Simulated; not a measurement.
# InGa3N4: from a guess to a relaxed structure, part 2 of 3

Aim: relax a trial structure of InGa3N4 and see where it ends.

DFT PBE, scalar-relativistic, plane waves, PAW. Earlier steps stand in the parts before.

## 4. A loose first relaxation

File input.yaml:

```yaml
crystal:
  lattice:
    - [3.5098474, 0.0, 0.0]
    - [0.0, 3.5098474, 0.0]
    - [0.0, 0.0, 9.92734759]
  atoms:
    - { symbol: In, position: [0.5, 0.5, 0.5] }
    - { symbol: Ga, position: [0.0, 0.0, 0.25] }
    - { symbol: Ga, position: [0.0, 0.0, 0.75] }
    - { symbol: Ga, position: [0.5, 0.5, 0.0] }
    - { symbol: "N", position: [0.0, 0.0, 0.0] }
    - { symbol: "N", position: [0.5, 0.5, 0.25] }
    - { symbol: "N", position: [0.0, 0.0, 0.5] }
    - { symbol: "N", position: [0.5, 0.5, 0.75] }
basis:
  ecutwfc: 420
kpoints:
  mp_grid: { grid: [6, 6, 2] }
hamiltonian:
  xc: pbe
scf:
  occupations: { method: gaussian, width: 0.1 }
  lower_state_search: "off"
output:
  forces: true
  stress: true
  eigenvalues: true
relax:
  adjacent_minimum: "off"
  f_tol: 0.04
  max_steps: 70
  cell: { stress_tol: 0.4 }
```

The run is started by

```sh
> dft run input.yaml --threads 1 --pin off --max-ram 2560MiB --backend cpu --events-out ev --progress --plain --runs-dir out
```

The log of the run:

```text
Warning: RAYON_NUM_THREADS=1 ignored (pool sized by the plan → 1); use --threads N
Engine: dft, x86_64-unknown-linux-gnu
Pseudopotentials: kind: paw
Pseudopotential: In, paw, valence charge 13, recommended cutoff 420 eV (normal), In.paw
Pseudopotential: Ga, paw, valence charge 13, recommended cutoff 420 eV (normal), Ga.paw
Pseudopotential: N, paw, valence charge 5, recommended cutoff 420 eV (normal), N.paw
Functional definition: PBE
  parameter kappa = 0.804
  parameter beta = 0.06672455060314922
  exchange = pbe_x(kappa = kappa, mu = beta*pi^2/3)
  correlation = pbe_c(beta = beta)
Crystal: 8 atoms, lattice volume = 122.295 Å³
Basis set: ecut = 420 eV, 2381 PW (Γ), exchange–correlation on 48×48×144 points (8 copies of the dense FFT grid, shifted against one another)
Bands: 44, of which v1, the nominal top of the filled ones, is band 36 counted from 1 (35 counted from 0)
Symmetry: 16 space group operations
Space group: P4/mmm (ITA 123), of the structure as read, at distance tolerance 5.0e-5 Å
k-points: 20 of 72
Non-local potential: In, projectors of the file, l = 0: 2, l = 1: 2, l = 2: 2, l = 3: 2
Non-local potential: Ga, projectors of the file, l = 0: 2, l = 1: 2, l = 2: 3, l = 3: 1
Non-local potential: N, projectors of the file, l = 0: 2, l = 1: 2, l = 2: 1
PAW form: soft (Blöchl's): semilocal exchange-correlation on the pseudo side does not see the compensation charge
PAW one-centre angular grid: In, 590 points (default); XC on 64 Gauss nodes
PAW one-centre angular grid: Ga, 590 points (default); XC on 64 Gauss nodes
PAW one-centre angular grid: N, 110 points (default); XC on 64 Gauss nodes
Initial density: superposition of atomic densities (neutral atoms: chi_scale 0, normalization atom), corrected by the library's trained network
Initial wavefunctions: pseudopotential atomic-orbital guess
Functional: x = pbe(κ = 0.804, μ = 0.2195149727645171), c = pbe(β = 0.06672455060314922)
SCF iter   1: F=—  HF=-18476.801476 eV  |F-HF|=—  |Δ(HF+E_count)|=         —  Δρ=2.44e-3  dr2=1.99e-2  ethr=1.77e-3  ⟨swp⟩=6.3  Hψ=3193  notcnv=0
preconditioner: auto → Kerker (q_TF=auto, 2.498 Å⁻¹)  [metal: Δε(μ)=0.043 eV  Ē_g=14.005 eV  σ=0.100 eV  W_gap=0.24  n_scr=26 (ndim 8)  ℏωp=28.5 eV  f_vac=0.000  D(μ)=4.19/eV (n_scr^D=26)]
SCF iter   2: F=—  HF=-18476.798152 eV  |F-HF|=—  |Δ(HF+E_count)|=   3.32e-3  Δρ=1.29e-3  dr2=6.55e-3  ethr=2.76e-5  ⟨swp⟩=1.0  Hψ=1040  notcnv=0  defer=1
SCF iter   3: F=—  HF=-18476.798271 eV  |F-HF|=—  |Δ(HF+E_count)|=   1.19e-4  Δρ=4.31e-4  dr2=7.66e-4  ethr=9.10e-6  ⟨swp⟩=1.9  Hψ=1317  notcnv=0  defer=1
SCF iter   4: F=—  HF=-18476.798064 eV  |F-HF|=—  |Δ(HF+E_count)|=   2.07e-4  Δρ=2.22e-4  dr2=1.86e-4  ethr=1.06e-6  ⟨swp⟩=2.0  Hψ=1133  notcnv=0  defer=1
SCF iter   5: F=—  HF=-18476.798048 eV  |F-HF|=—  |Δ(HF+E_count)|=   1.62e-5  Δρ=7.80e-5  dr2=3.28e-5  ethr=2.59e-7  ⟨swp⟩=2.4  Hψ=1152  notcnv=0  defer=1
SCF iter   6: F=—  HF=-18476.798005 eV  |F-HF|=—  |Δ(HF+E_count)|=   4.23e-5  Δρ=4.03e-5  dr2=6.02e-6  ethr=4.55e-8  ⟨swp⟩=1.9  Hψ=920  notcnv=0  defer=1
SCF iter   7: F=—  HF=-18476.798005 eV  |F-HF|=—  |Δ(HF+E_count)|=   3.74e-7  Δρ=1.56e-5  dr2=4.02e-7  ethr=8.36e-9  ⟨swp⟩=3.0  Hψ=1665  notcnv=0  defer=1
SCF iter   8: F=-18476.798005 eV  HF=-18476.798005 eV  |F-HF|=2.24e-8  |Δ(HF+E_count)|=   3.37e-8  Δρ=4.38e-6  dr2=3.90e-8  ethr=1.39e-10  ⟨swp⟩=8.8  Hψ=3582  notcnv=0
SCF 1 converged in 8 iterations: F = -18476.798005 eV  dr2 = 3.90e-8
relax step   1: F+E_penalty+E_count = -18476.79800503 eV  Δ(F+E_penalty+E_count) = +0.000e0 eV  max|allowed force component| = 2.989e-1 eV/Å  Δτ_max = 0.0000 Å  P = -27.291 GPa  Ω = 122.295 Å³  (8 SCF iters, dr2 threshold 1.00e-7 eV, accepted)
Crystal: 8 atoms, lattice volume = 105.274 Å³
Basis set: ecut = 420 eV, 2111 PW (Γ), exchange–correlation on 48×48×144 points (8 copies of the dense FFT grid, shifted against one another)
Initial density: handed on by an earlier stage of this run
Initial wavefunctions: those handed on with the density
iter 1 solved again at ethr=7.55e-4 eV; its pass at ethr=3.10e-3 eV (dr2=5.44e-1 eV) is discarded
SCF iter   1: F=—  HF=-18479.720732 eV  |F-HF|=—  |Δ(HF+E_count)|=         —  Δρ=2.14e-2  dr2=5.41e-1  ethr=7.55e-4  ⟨swp⟩=1.1  Hψ=4058  notcnv=0
preconditioner: auto → Resta (q_TF=auto, 2.561 Å⁻¹)  ε∞=5.3  [insulator: Δε(μ)=0.369 eV  Ē_g=14.857 eV  σ=0.100 eV  W_gap=0.61  n_scr=26 (ndim 8)  ℏωp=30.7 eV  f_vac=0.000  D(μ)=2.14/eV (n_scr^D=8)  ε∞_Penn≈5.3]
SCF iter   2: F=—  HF=-18479.620409 eV  |F-HF|=—  |Δ(HF+E_count)|=   1.00e-1  Δρ=9.71e-3  dr2=1.18e-1  ethr=7.51e-4  ⟨swp⟩=2.0  Hψ=1173  notcnv=0
SCF iter   3: F=—  HF=-18479.595048 eV  |F-HF|=—  |Δ(HF+E_count)|=   2.54e-2  Δρ=2.04e-3  dr2=2.81e-3  ethr=1.64e-4  ⟨swp⟩=2.0  Hψ=1189  notcnv=0
SCF iter   4: F=—  HF=-18479.595130 eV  |F-HF|=—  |Δ(HF+E_count)|=   8.24e-5  Δρ=7.61e-4  dr2=5.22e-4  ethr=3.91e-6  ⟨swp⟩=2.0  Hψ=1412  notcnv=0  defer=1
SCF iter   5: F=—  HF=-18479.594680 eV  |F-HF|=—  |Δ(HF+E_count)|=   4.50e-4  Δρ=1.58e-4  dr2=1.23e-5  ethr=7.24e-7  ⟨swp⟩=2.0  Hψ=1582  notcnv=0  defer=1
SCF iter   6: F=—  HF=-18479.594771 eV  |F-HF|=—  |Δ(HF+E_count)|=   9.10e-5  Δρ=4.10e-5  dr2=1.66e-6  ethr=1.71e-8  ⟨swp⟩=2.6  Hψ=1572  notcnv=0  defer=1
SCF iter   7: F=-18479.594773 eV  HF=-18479.594773 eV  |F-HF|=2.28e-8  |Δ(HF+E_count)|=   1.62e-6  Δρ=9.72e-6  dr2=8.66e-8  ethr=1.11e-9  ⟨swp⟩=7.2  Hψ=3630  notcnv=0
SCF 2 converged in 7 iterations: F = -18479.594773 eV  dr2 = 8.66e-8
relax step   2: F+E_penalty+E_count = -18479.59477307 eV  Δ(F+E_penalty+E_count) = -2.797e0 eV  max|allowed force component| = 5.892e-1 eV/Å  Δτ_max = 0.0181 Å  P = -22.869 GPa  Ω = 105.274 Å³  energy of the carried Pulay correction = +3.626e-2 eV  (7 SCF iters, dr2 threshold 8.00e-7 eV, accepted)
Crystal: 8 atoms, lattice volume = 90.378 Å³
Basis set: ecut = 420 eV, 1789 PW (Γ), exchange–correlation on 48×48×144 points (8 copies of the dense FFT grid, shifted against one another)
iter 1 solved again at ethr=8.79e-4 eV; its pass at ethr=3.10e-3 eV (dr2=6.33e-1 eV) is discarded
SCF iter   1: F=—  HF=-18481.522768 eV  |F-HF|=—  |Δ(HF+E_count)|=         —  Δρ=2.65e-2  dr2=6.30e-1  ethr=8.79e-4  ⟨swp⟩=1.1  Hψ=4090  notcnv=0
preconditioner: auto → Resta (q_TF=auto, 2.627 Å⁻¹)  ε∞=5.4  [insulator: Δε(μ)=0.821 eV  Ē_g=15.885 eV  σ=0.100 eV  W_gap=0.61  n_scr=26 (ndim 8)  ℏωp=33.1 eV  f_vac=0.000  D(μ)=0.96/eV (n_scr^D=2)  ε∞_Penn≈5.4]
SCF iter   2: F=—  HF=-18481.391774 eV  |F-HF|=—  |Δ(HF+E_count)|=   1.31e-1  Δρ=1.19e-2  dr2=1.37e-1  ethr=8.75e-4  ⟨swp⟩=2.0  Hψ=1192  notcnv=0
SCF iter   3: F=—  HF=-18481.361228 eV  |F-HF|=—  |Δ(HF+E_count)|=   3.05e-2  Δρ=2.72e-3  dr2=4.73e-3  ethr=1.91e-4  ⟨swp⟩=2.0  Hψ=1275  notcnv=0
SCF iter   4: F=—  HF=-18481.360738 eV  |F-HF|=—  |Δ(HF+E_count)|=   4.90e-4  Δρ=9.62e-4  dr2=9.48e-4  ethr=6.58e-6  ⟨swp⟩=2.0  Hψ=1374  notcnv=0
SCF iter   5: F=—  HF=-18481.360329 eV  |F-HF|=—  |Δ(HF+E_count)|=   4.09e-4  Δρ=2.20e-4  dr2=2.89e-5  ethr=1.32e-6  ⟨swp⟩=2.0  Hψ=1561  notcnv=0
SCF iter   6: F=—  HF=-18481.360375 eV  |F-HF|=—  |Δ(HF+E_count)|=   4.59e-5  Δρ=5.73e-5  dr2=3.68e-6  ethr=4.01e-8  ⟨swp⟩=2.0  Hψ=1539  notcnv=0
SCF iter   7: F=-18481.360377 eV  HF=-18481.360377 eV  |F-HF|=5.40e-8  |Δ(HF+E_count)|=   1.42e-6  Δρ=1.38e-5  dr2=2.17e-7  ethr=1.11e-9  ⟨swp⟩=7.2  Hψ=3743  notcnv=0
SCF 3 converged in 7 iterations: F = -18481.360377 eV  dr2 = 2.17e-7
relax step   3: F+E_penalty+E_count = -18481.36037660 eV  Δ(F+E_penalty+E_count) = -1.766e0 eV  max|allowed force component| = 5.478e-1 eV/Å  Δτ_max = 0.0639 Å  P = -8.984 GPa  Ω = 90.378 Å³  energy of the carried Pulay correction = +7.278e-2 eV  (7 SCF iters, dr2 threshold 8.00e-7 eV, accepted)
[... 12 lines left out ...]
relax step   4: F+E_penalty+E_count = -18481.32536394 eV  Δ(F+E_penalty+E_count) = +3.501e-2 eV  max|allowed force component| = 1.166e0 eV/Å  Δτ_max = 0.1603 Å  P = +12.430 GPa  Ω = 81.808 Å³  energy of the carried Pulay correction = +9.621e-2 eV  (7 SCF iters, dr2 threshold 8.00e-7 eV, rejected (line search))
[... 15 lines left out ...]
relax step   5: F+E_penalty+E_count = -18481.58598581 eV  Δ(F+E_penalty+E_count) = -2.256e-1 eV  max|allowed force component| = 1.410e-2 eV/Å  Δτ_max = 0.0815 Å  P = -1.265 GPa  Ω = 86.447 Å³  energy of the carried Pulay correction = +8.329e-2 eV  (9 SCF iters, accepted)
[... 12 lines left out ...]
relax step   6: F+E_penalty+E_count = -18481.59118050 eV  Δ(F+E_penalty+E_count) = -5.195e-3 eV  max|allowed force component| = 2.397e-2 eV/Å  Δτ_max = 0.0038 Å  P = +0.145 GPa  Ω = 85.733 Å³  energy of the carried Pulay correction = +8.524e-2 eV  (7 SCF iters, dr2 threshold 8.00e-7 eV, accepted)
Basis set: ecut = 420 eV, 1693 PW (Γ), exchange–correlation on 48×48×120 points (8 copies of the dense FFT grid, shifted against one another)
Initial wavefunctions: pseudopotential atomic-orbital guess (no wavefunctions were taken with the density)
iter 1 solved again at ethr=1.45e-7 eV; its pass at ethr=3.10e-3 eV (dr2=1.05e-4 eV) is discarded
SCF iter   1: F=—  HF=-18481.561254 eV  |F-HF|=—  |Δ(HF+E_count)|=         —  Δρ=7.98e-4  dr2=1.13e-4  ethr=1.45e-7  ⟨swp⟩=3.0  Hψ=5118  notcnv=0
preconditioner: auto → Kerker (q_TF=auto, 2.650 Å⁻¹)  [metal: Δε(μ)=0.018 eV  Ē_g=16.249 eV  σ=0.100 eV  W_gap=0.10  n_scr=26 (ndim 8)  ℏωp=34.0 eV  f_vac=0.000  D(μ)=0.77/eV (n_scr^D=2)]
SCF iter   2: F=—  HF=-18481.561359 eV  |F-HF|=—  |Δ(HF+E_count)|=   1.05e-4  Δρ=5.71e-4  dr2=9.09e-5  ethr=1.45e-7  ⟨swp⟩=2.0  Hψ=1562  notcnv=0
SCF iter   3: F=—  HF=-18481.561361 eV  |F-HF|=—  |Δ(HF+E_count)|=   2.46e-6  Δρ=1.38e-4  dr2=5.94e-6  ethr=1.26e-7  ⟨swp⟩=2.1  Hψ=1479  notcnv=0
SCF iter   4: F=—  HF=-18481.561354 eV  |F-HF|=—  |Δ(HF+E_count)|=   7.03e-6  Δρ=3.16e-5  dr2=7.11e-7  ethr=8.25e-9  ⟨swp⟩=2.1  Hψ=1580  notcnv=0
SCF iter   5: F=—  HF=-18481.561355 eV  |F-HF|=—  |Δ(HF+E_count)|=   5.35e-7  Δρ=8.91e-6  dr2=5.18e-8  ethr=9.87e-10  ⟨swp⟩=2.0  Hψ=1581  notcnv=0
SCF iter   6: F=-18481.561355 eV  HF=-18481.561355 eV  |F-HF|=1.41e-9  |Δ(HF+E_count)|=   4.17e-8  Δρ=1.93e-6  dr2=3.42e-9  ethr=7.11e-12  ⟨swp⟩=4.2  Hψ=3936  notcnv=0
SCF 7 converged in 6 iterations: F = -18481.561355 eV  dr2 = 3.42e-9
relax step   7: F+E_penalty+E_count = -18481.56135498 eV  Δ(F+E_penalty+E_count) = +2.983e-2 eV  max|allowed force component| = 2.693e-2 eV/Å  Δτ_max = 0.0000 Å  P = -0.224 GPa  Ω = 85.733 Å³  stress off target by 2.61e-1 GPa  SCF on the basis re-selected at this cell (its energy is not comparable with the rows above)  (6 SCF iters)
basis re-selected at this cell: Δ(F+E_penalty+E_count) = +2.983e-2 eV, ΔP = -0.369 GPa vs the last step (what re-selecting the basis moved, of the pressure what is left beyond the Pulay correction that the steps carried, after the strain that the cell walked since its last selection, with what the two solves' SCF thresholds leave and, on support functions, any second-order correction that the steps lacked; it is no measure of the basis error at this ecutwfc). The dense FFT grid was sized anew with the basis: this SCF ran on 24×24×60 points, the steps before it on 24×24×72, so part of this shift can come from that change (see relax.cell in the input reference). This SCF's stress stands 2.61e-1 GPa from its target on what of the cell is left free (relax.cell.stress_tol is 4.00e-1 GPa) and its largest allowed force component is 2.69e-2 eV/Å (relax.f_tol is 4.00e-2 eV/Å): within both
SCF converged after 6 iterations
Free energy (F): -18481.561355 eV
Harris-Foulkes:  -18481.561355 eV  (|F-HF|=1.41e-9)
Internal energy: -18481.557522 eV  (E = F + TS)
E sigma→0 (E₀):  -18481.559438 eV
Entropy (-TS):   -0.003833 eV (-0.479 meV/atom)
Fermi energy:    12.511063 eV
--- Per-component energies (eV) ---
  E_band       = 142.252675
  E_kinetic    = 1111.996804
  E_local      = -6293.449534  (includes V_loc(G=0)·N_el)
  E_nonlocal   = 1845.631217
  E_hartree    = 2854.623645
  E_xc         = -658.027731
  E_vxc        = -574.102945  (∫ρ·V_xc dr)
  E_paw        = -10656.190642  (= ΣΔE_a)
  E_vpaw       = -1657.072367  (= ΣTr[D̂ρ^β])
  E_aug_tail   = 0.000324  (compensation charges beyond the density's cutoff)
  E_ewald      = -6686.141605
  E_smearing   = -0.003833  (= −TS)
  E_closure    = -0.000000  (closes the sum)
  Σ components = -18481.561355   (vs F -18481.561355, Δ=0.00e0)
--- Forces (eV/Å), atoms counted from 1 ---
  atom   1  In     0.00000000     0.00000000     0.00000000
  atom   2  Ga     0.00000000     0.00000000    -0.00083022
  atom   3  Ga     0.00000000     0.00000000     0.00083022
  atom   4  Ga     0.00000000     0.00000000     0.00000000
  atom   5  N     -0.00000000    -0.00000000     0.00000000
  atom   6  N      0.00000000     0.00000000    -0.02693021
  atom   7  N     -0.00000000    -0.00000000     0.00000000
  atom   8  N      0.00000000     0.00000000     0.02693021
  max |Σ_I F_I| component: 3.47e-18 eV/Å
--- Stress (GPa, compression-positive) ---
       -0.261046       0.000000       0.000000
        0.000000      -0.261046       0.000000
        0.000000       0.000000      -0.149404
  P = ⅓ Tr σ = -0.2238 GPa (-2.238 kbar)
--- Band table (eV; the first three rows and the last of 20) ---
  k-point 0: bands = ["-4.0844", "-3.4639", "-3.0372", "-3.0094", "-1.9442", "-1.9222", "-1.8022", "-1.8022", "-1.7794", "-1.7794", "-1.7645", "-1.7567", "-1.6310", "-1.6230", "-1.5762", "-1.5503", "-1.4669", "-1.4276", "-1.4276", "-1.0574", "-1.0574", "-1.0068", "-0.9477", "1.5600", "5.9671", "8.2332", "8.5655", "9.4853", "9.4853", "10.5029", "10.5029", "10.6890", "10.6890", "11.5583", "11.8694", "11.8694", "12.5128", "13.5122", "15.9700", "16.8175", "19.9410", "20.4474", "20.8936", "21.3136"]
  k-point 1: bands = ["-3.8449", "-3.6916", "-3.2062", "-3.0019", "-1.9352", "-1.9320", "-1.7928", "-1.7928", "-1.7902", "-1.7902", "-1.7630", "-1.7582", "-1.6830", "-1.6605", "-1.6285", "-1.5779", "-1.4669", "-1.4246", "-1.4246", "-1.0592", "-1.0592", "-1.0068", "0.3248", "0.3666", "6.8250", "7.1591", "9.7234", "9.7234", "9.8685", "9.9111", "9.9111", "10.1291", "11.1586", "11.1586", "11.7570", "11.7570", "13.5511", "14.0145", "15.1909", "15.5790", "20.0578", "20.8051", "21.5345", "22.6642"]
  k-point 2: bands = ["-3.7796", "-3.2264", "-2.8774", "-2.7751", "-1.9164", "-1.9013", "-1.8253", "-1.8174", "-1.8075", "-1.8003", "-1.7903", "-1.7893", "-1.6320", "-1.6149", "-1.5887", "-1.4982", "-1.4948", "-1.4202", "-1.4027", "-1.1281", "-1.1091", "-1.0510", "-0.9350", "1.3860", "6.3726", "7.1991", "7.2829", "8.1067", "9.8849", "10.0040", "10.9248", "10.9493", "10.9794", "11.1266", "11.3410", "12.0471", "14.0607", "15.1222", "16.5282", "17.3775", "19.7699", "20.0143", "20.4448", "21.4465"]
  k-point 19: bands = ["-3.5766", "-3.0149", "-2.9402", "-2.9297", "-1.8905", "-1.8905", "-1.8875", "-1.8875", "-1.7809", "-1.6712", "-1.6703", "-1.6702", "-1.5297", "-1.4675", "-1.4675", "-1.3851", "-1.2430", "-1.2430", "-1.1976", "-0.7455", "0.9233", "0.9246", "0.9826", "2.3743", "6.2544", "6.2544", "6.5268", "6.5268", "8.0156", "8.3837", "8.5983", "8.6274", "8.6274", "9.1215", "9.3675", "9.3675", "14.0483", "14.2096", "15.1907", "15.3301", "20.5548", "20.5548", "20.7552", "20.7552"]
--- Relaxed structure (6 steps of the walk, 5 accepted, 1 SCFs on fresh bases) ---
  F+E_penalty+E_count = -18481.56135498 eV   max|allowed force component| = 2.693e-2 eV/Å   (the final SCF, on the basis selected at the relaxed cell)
  cell:  # Å, volume = 85.7334 Å³
    - [3.1278709078247964, 3.5407791217784766e-33, 0.0]
    - [3.5407791217784766e-33, 3.1278709078247964, 0.0]
    - [0.0, 0.0, 8.76299386820995]
  atoms:
    - { symbol: In, position: [0.5, 0.5, 0.5] }
    - { symbol: Ga, position: [-2.7940136718579087e-36, 2.1434447108049883e-37, 0.23514191730020997] }
    - { symbol: Ga, position: [3.2076315183960585e-36, 1.9291002397244896e-36, 0.7648580826997899] }
    - { symbol: Ga, position: [0.5, 0.5, 1.7474188953796945e-19] }
    - { symbol: N, position: [-5.442340086028291e-38, -6.430334132414965e-37, 1.7474188953796945e-19] }
    - { symbol: N, position: [0.5, 0.5, 0.2344888323087058] }
    - { symbol: N, position: [5.7797651713620446e-36, 1.9291002397244896e-36, 0.5] }
    - { symbol: N, position: [0.5, 0.5, 0.7655111676912943] }
```

It took 51 s on 1 thread of Intel Xeon Platinum 8259CL at 2.50GHz (Skylake/Cascade Lake), shared host; peak memory 0.5 GiB.

Relaxation path:

```
step  E - E(step 1) (eV/cell)  largest force component (eV/Å)  pressure (GPa)  volume (Å³)
   1                   0.0000                          0.2989          -27.29       122.30
   2                  -2.7968                          0.5892          -22.87       105.27
   3                  -4.5624                          0.5478           -8.98        90.38
   4                  -4.5274                          1.1663           12.43        81.81
   5                  -4.7880                          0.0141           -1.27        86.45
   6                  -4.7932                          0.0240            0.15        85.73
   7                  -4.7634                          0.0269           -0.22        85.73
```

Step 1 is the start. Step 7 repeats the geometry before it on a plane-wave basis chosen anew for that cell, so its energy need not be comparable with the rows above. Step 4 was tried and not accepted.

|  | before | after | change |
| --- | --- | --- | --- |
| a (Å) | 3.510 | 3.128 | -10.9 % |
| b (Å) | 3.510 | 3.128 | -10.9 % |
| c (Å) | 9.927 | 8.763 | -11.7 % |
| volume (Å³/atom) | 15.29 | 10.72 | -29.9 % |
| shortest distance (Å) | 2.482 | 2.055 | -17.2 % |
| space group (0.01 Å) | P4/mmm | P4/mmm | same |

Forces and stress were held to the start's 16 operations: a distortion of lower symmetry was not tested.

## 5. Spin check on a coarse mesh

File input.yaml:

```yaml
crystal:
  lattice:
    - [3.1278709078, 0.0, 0.0]
    - [0.0, 3.1278709078, 0.0]
    - [0.0, 0.0, 8.7629938682]
  atoms:
    - { symbol: In, position: [0.5, 0.5, 0.5] }
    - { symbol: Ga, position: [0.0, 0.0, 0.2351419173] }
    - { symbol: Ga, position: [0.0, 0.0, 0.7648580827] }
    - { symbol: Ga, position: [0.5, 0.5, 0.0] }
    - { symbol: "N", position: [0.0, 0.0, 0.0], spin: 1.0 }
    - { symbol: "N", position: [0.5, 0.5, 0.2344888323], spin: 1.0 }
    - { symbol: "N", position: [0.0, 0.0, 0.5], spin: 1.0 }
    - { symbol: "N", position: [0.5, 0.5, 0.7655111677], spin: 1.0 }
basis:
  ecutwfc: 420
kpoints:
  mp_grid: { grid: [6, 6, 2] }
hamiltonian:
  xc: pbe
scf:
  occupations: { method: gaussian, width: 0.1 }
  lower_state_search: "off"
output:
  forces: true
  stress: true
  eigenvalues: true
  populations: true
magnetization:
  spin_polarized: true
```

The run is started by

```sh
> dft run input.yaml --threads 1 --pin off --max-ram 2560MiB --backend cpu --events-out ev --progress --plain --runs-dir out
```

The log of the run (excerpt; [...] marks lines left out):

```text
[...]
SCF converged after 16 iterations
Magnetization: 0.0000 μB (36.0000 up, 36.0000 down)
Absolute magnetization: 0.0000 μB (∫|ρ↑−ρ↓|, with the PAW one-centre terms)
Spin contamination: 0.0000 ħ² per cell (⟨S²⟩ above its minimum at these occupations)
[...]
Free energy (F): -18481.561355 eV
[...]
E sigma→0 (E₀):  -18481.559438 eV
Entropy (-TS):   -0.003833 eV (-0.479 meV/atom)
Fermi energy:    12.511057 eV
[...]
  P = ⅓ Tr σ = -0.2237 GPa (-2.237 kbar)
--- Band table (eV; the first three rows and the last of 40) ---
[...]
--- Löwdin populations: 8 sites ---
  site symbol       q [e]    m [muB]
     0     In     11.9858    -0.0000
     1     Ga     12.2562     0.0000
     2     Ga     12.2562     0.0000
     3     Ga     12.2184    -0.0000
     4      N      5.7497     0.0000
     5      N      5.7566    -0.0000
     6      N      5.8483     0.0000
     7      N      5.7566    -0.0000
  spilling = 0.002392 (of n_electrons = 72.000000)
```

Run time: 16 s. Hardware: 1 thread of Intel Xeon Platinum 8259CL at 2.50GHz (Skylake/Cascade Lake), shared host; peak memory 0.49 GiB.

Site by site:

```tsv
atom	Löwdin electrons
In1	11.99
Ga2	12.26
Ga3	12.26
Ga4	12.22
N5	5.75
N6	5.76
N7	5.85
N8	5.76
```

The Löwdin counts miss 0.17 of the 72 electrons, which the atomic orbitals do not span, so they are no charges.

The same cell is solved with trial moments on N. The largest site moment that stays is 0.00 μB and the cell's total 0.00 μB. The workflow keeps spin only above 0.25 μB on a site, so the next run goes without spin.

(Part 2 of 3 ends here.)
